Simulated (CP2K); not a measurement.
# CH5BF3N (SMILES C[NH2+][B-](F)(F)F): GFN2-xTB

Aim: the energy difference between two shapes of CH5BF3N at GFN2-xTB, from 2 runs. 

Program for the calculation: CP2K 2026.2.

4 further runs of the same task are left out: 1 that didn't finish, 3 set aside as unsound or not needed.

### Step 1. The structure to begin with

CH5BF3N has 11 atoms, charge 0, and is taken as a singlet. As SMILES, `C[NH2+][B-](F)(F)F`. The shape comes from a force field and isn't a relaxed structure.

Bond lengths: C1–N2 1.477 Å, N2–B3 1.570 Å, B3–F4 1.355 Å, B3–F5 1.469 Å, B3–F6 1.472 Å, C1–H7 1.061 Å, C1–H8 1.103 Å, C1–H9 1.179 Å, N2–H10 1.059 Å, N2–H11 1.027 Å. Some angles: C1–N2–B3 114.4°, N2–B3–F4 110.0°, N2–B3–F5 107.8°, N2–B3–F6 109.0°, F4–B3–F5 109.4°, F4–B3–F6 112.1°, F5–B3–F6 108.5°, C1–N2–H10 106.3°, C1–N2–H11 107.2°, B3–N2–H10 110.0°.

### Step 2. Energy and gradient at GFN2-xTB

Input file qs.inp:

```
&GLOBAL
 PROJECT_NAME qs
 RUN_TYPE ENERGY_FORCE
 PRINT_LEVEL MEDIUM
&END GLOBAL
&FORCE_EVAL
 METHOD QUICKSTEP
 &DFT
  &QS
   METHOD XTB
   EPS_DEFAULT 1.0E-10
   &XTB
    GFN_TYPE TBLITE
    &TBLITE
     METHOD GFN2
    &END TBLITE
    CHECK_ATOMIC_CHARGES F
   &END XTB
  &END QS
  &POISSON
   PERIODIC NONE
   POISSON_SOLVER ANALYTIC
  &END POISSON
  &SCF
   SCF_GUESS ATOMIC
   EPS_SCF 1.0E-06
   MAX_SCF 150
   ADDED_MOS 8
   &DIAGONALIZATION
    ALGORITHM STANDARD
   &END DIAGONALIZATION
   &MIXING
    METHOD DIRECT_P_MIXING
    ALPHA 0.4
   &END MIXING
   &SMEAR ON
    METHOD FERMI_DIRAC
    ELECTRONIC_TEMPERATURE [K] 300
   &END SMEAR
  &END SCF
  &PRINT
   &MOMENTS
    PERIODIC F
    REFERENCE COM
    MAX_MOMENT 1
   &END MOMENTS
   &MO ON
    ENERGIES T
    OCCUPATION_NUMBERS T
    NDIGITS 6
    &EACH
     QS_SCF 0
    &END EACH
    ADD_LAST NUMERIC
   &END MO
   &HIRSHFELD OFF
   &END HIRSHFELD
  &END PRINT
 &END DFT
 &SUBSYS
  &CELL
   ABC 13.1 13.7 13.7
   PERIODIC NONE
  &END CELL
  &COORD
   C      0.026000    -0.958400     0.906800
   N      0.539400    -0.198000    -0.251100
   B     -0.385700     0.983300    -0.712600
   F     -1.591400     0.502300    -1.100500
   F      0.264800     1.643700    -1.852700
   F     -0.503700     1.957400     0.385200
   H      0.680600    -1.745700     1.184800
   H     -0.975300    -1.332200     0.633900
   H     -0.121400    -0.223500     1.817100
   H      1.487800     0.176100     0.036500
   H      0.644300    -0.862100    -1.027000
  &END COORD
  &TOPOLOGY
   &CENTER_COORDINATES
   &END CENTER_COORDINATES
  &END TOPOLOGY
 &END SUBSYS
 &PRINT
  &FORCES ON
  &END FORCES
 &END PRINT
&END FORCE_EVAL
```

The run is started by

```
OMP_NUM_THREADS=1 cp2k.psmp -i qs.inp -o qs.out
```

Output:

```text
CP2K| version string:                                       CP2K version 2026.2
[...]
 GLOBAL| Method name                                                        CP2K
[...]
 GLOBAL| Run type                                                   ENERGY_FORCE
[...]
                             - Atoms:                                         11
[...]
                             - Spherical basis functions:                     29
[...]
 Number of electrons:                                                         38
[...]
  *** SCF run converged in    13 steps ***
[...]
  Fermi energy:                                                -0.11158631126671
[...]
 TB_DIPOLE| Moment [Debye]          3.61571899      -6.44066285       2.87819415
 TB_DIPOLE| Derivative [a.u.]       0.00000000       0.00000000       0.00000000
[...]
 ENERGY| Total FORCE_EVAL ( QS ) energy [hartree]            -23.184205315613713
 FORCES| Atomic forces [hartree/bohr]
 FORCES|   Atom     x               y               z               |f|
 FORCES|      1 -2.92042869E-02  3.82165487E-02  2.17415641E-02   5.27834309E-02
 FORCES|      2  3.04448808E-02 -8.23268602E-03  1.98423300E-02   3.72610514E-02
 FORCES|      3 -6.05956066E-03  6.09269942E-02 -1.24031993E-02   6.24712434E-02
 FORCES|      4  6.80913144E-03 -9.67696157E-04  5.45545563E-03   8.77853649E-03
 FORCES|      5 -1.28054996E-02 -2.17054919E-02  3.35681342E-02   4.19753360E-02
 FORCES|      6  6.48783160E-03 -3.37579002E-02 -3.01754772E-02   4.57410889E-02
 FORCES|      7  9.38390356E-03 -1.20776250E-02  4.29545719E-03   1.58863975E-02
 FORCES|      8  8.36492491E-03  1.13203921E-03  4.87508187E-03   9.74781539E-03
 FORCES|      9  6.04790127E-03 -2.58789325E-02 -3.36856702E-02   4.29071163E-02
 FORCES|     10 -2.15499625E-02 -5.41739272E-03 -1.37545220E-02   2.61330424E-02
 FORCES|     11  2.08073602E-03  7.76214239E-03  2.40845690E-04   8.03979624E-03
 FORCES| Sum     6.72205347E-17  1.49186219E-16 -3.27700107E-17
 FORCES| Total atomic force                                       1.66880202E-16
[...]
```

Wall time 0.47 s (1 thread of Arm Neoverse N1, shared host); peak memory 0.14 GiB.

### Step 3. The distorted shape

Input file molecule.inp:

```
&FORCE_EVAL
    METHOD QUICKSTEP
    &DFT
        CHARGE 0
        MULTIPLICITY 1
        &QS
            METHOD XTB
            EPS_DEFAULT 1.0E-10
            &XTB
                GFN_TYPE TBLITE
                &TBLITE
                    METHOD GFN2
                &END
                CHECK_ATOMIC_CHARGES F
            &END
        &END
        &POISSON
            PERIODIC NONE
            POISSON_SOLVER ANALYTIC
        &END
        &SCF
            SCF_GUESS ATOMIC
            EPS_SCF 1.0E-06
            MAX_SCF 150
            ADDED_MOS 8
            &DIAGONALIZATION
                ALGORITHM STANDARD
            &END
            &MIXING
                METHOD DIRECT_P_MIXING
                ALPHA 0.4
            &END
            &SMEAR ON
                METHOD FERMI_DIRAC
                ELECTRONIC_TEMPERATURE [K] 300
            &END
        &END
        &PRINT
            &MOMENTS
                PERIODIC F
                REFERENCE COM
                MAX_MOMENT 1
            &END
            &MO ON
                ENERGIES T
                OCCUPATION_NUMBERS T
                NDIGITS 6
                &EACH
                    QS_SCF 0
                &END
                ADD_LAST NUMERIC
            &END
            &HIRSHFELD OFF
            &END
        &END
    &END
    &SUBSYS
        &CELL
            ABC [angstrom] 13.1 13.7 13.6
            PERIODIC NONE
        &END
        &COORD
            C      0.015447    -0.935513     0.931801
            N      0.535708    -0.205797    -0.282147
            B     -0.403836     0.997917    -0.719866
            F     -1.571323     0.517219    -1.092652
            F      0.265990     1.637411    -1.833992
            F     -0.493087     1.931468     0.392655
            H      0.696438    -1.759356     1.180770
            H     -0.979323    -1.329459     0.599583
            H     -0.105502    -0.254679     1.801763
            H      1.538319     0.131224     0.048024
            H      0.619191    -0.868505    -1.004245
        &END
        &TOPOLOGY
            &CENTER_COORDINATES
            &END
        &END
    &END
    &PRINT
        &FORCES ON
        &END
    &END
&END
&GLOBAL
    PROJECT_NAME molecule
    RUN_TYPE ENERGY_FORCE
    PRINT_LEVEL MEDIUM
&END
```

The run is started by

```
OMP_NUM_THREADS=1 cp2k.psmp -i molecule.inp -o molecule.out
```

Output:

```text
CP2K| version string:                                       CP2K version 2026.2
[...]
 GLOBAL| Method name                                                        CP2K
[...]
 GLOBAL| Run type                                                   ENERGY_FORCE
[...]
                             - Atoms:                                         11
[...]
                             - Spherical basis functions:                     29
[...]
 Number of electrons:                                                         38
[...]
  *** SCF run converged in    11 steps ***
[...]
  Fermi energy:                                                -0.13401249316403
[...]
 TB_DIPOLE| Moment [Debye]          3.36154771      -6.28692636       2.77870378
 TB_DIPOLE| Derivative [a.u.]       0.00000000       0.00000000       0.00000000
[...]
 ENERGY| Total FORCE_EVAL ( QS ) energy [hartree]            -23.184279053231485
 FORCES| Atomic forces [hartree/bohr]
 FORCES|   Atom     x               y               z               |f|
 FORCES|      1 -1.38906704E-02  2.48984837E-04 -1.42478652E-02   1.99001101E-02
 FORCES|      2  4.49290809E-02  1.54053811E-02  7.13501018E-02   8.57133893E-02
 FORCES|      3  2.02885929E-02  5.87264581E-02 -3.40648906E-03   6.22256222E-02
 FORCES|      4 -1.66626958E-02 -8.82574203E-03 -1.92478260E-03   1.89537316E-02
 FORCES|      5 -1.18723833E-02 -1.59224880E-02  2.72028830E-02   3.36819826E-02
 FORCES|      6  4.73288295E-03 -2.84725603E-02 -2.74548891E-02   3.98353839E-02
 FORCES|      7 -5.58148740E-03  4.34479839E-03  7.03362818E-05   7.07355793E-03
 FORCES|      8  1.41097323E-02  4.56973793E-03  1.33565082E-02   1.99590421E-02
 FORCES|      9  1.20363521E-03 -7.34772846E-03 -1.55820098E-02   1.72695362E-02
 FORCES|     10 -4.21233748E-02 -8.03796851E-03 -2.44596009E-02   4.93686107E-02
 FORCES|     11  4.86668739E-03 -1.46888731E-02 -2.49041926E-02   2.93200691E-02
 FORCES| Sum    -1.56125113E-16 -1.17961196E-16  1.00613962E-16
 FORCES| Total atomic force                                       2.20029689E-16
[...]
```

Wall time 0.47 s (1 thread of Arm Neoverse N1, shared host); peak memory 0.14 GiB.

### Step 4. What came out

At GFN2-xTB:

| quantity | value |
| --- | --- |
| first shape: total energy | -23.18421 Eh |
| first shape: dipole moment (from atomic charges alone) | 7.93 D |
| first shape: HOMO energy | -12.14 eV |
| first shape: LUMO energy | -2.16 eV |
| first shape: HOMO–LUMO gap | 9.98 eV |
| first shape: largest force on an atom | 3.212 eV/Å |
| distorted shape: total energy | -23.18428 Eh |
| distorted shape: dipole moment (from atomic charges alone) | 7.65 D |
| distorted shape: HOMO energy | -12.17 eV |
| distorted shape: LUMO energy | -2.77 eV |
| distorted shape: HOMO–LUMO gap | 9.40 eV |
| distorted shape: largest force on an atom | 4.408 eV/Å |
| energy change with the atoms displaced | -0.002 eV |

What this shows: With the atoms displaced the energy falls by 0.00 eV (0.0 kcal/mol). The first shape isn't relaxed at this level, so the change isn't measured from a minimum. The largest force (first shape) is 3.21 eV/Å: the shape isn't a stationary point for this species at this level. The dipole (first shape) comes from point charges on the atoms alone, without atomic dipoles, so it is partial. The dipole (distorted shape) comes from point charges on the atoms alone, without atomic dipoles, so it is partial.
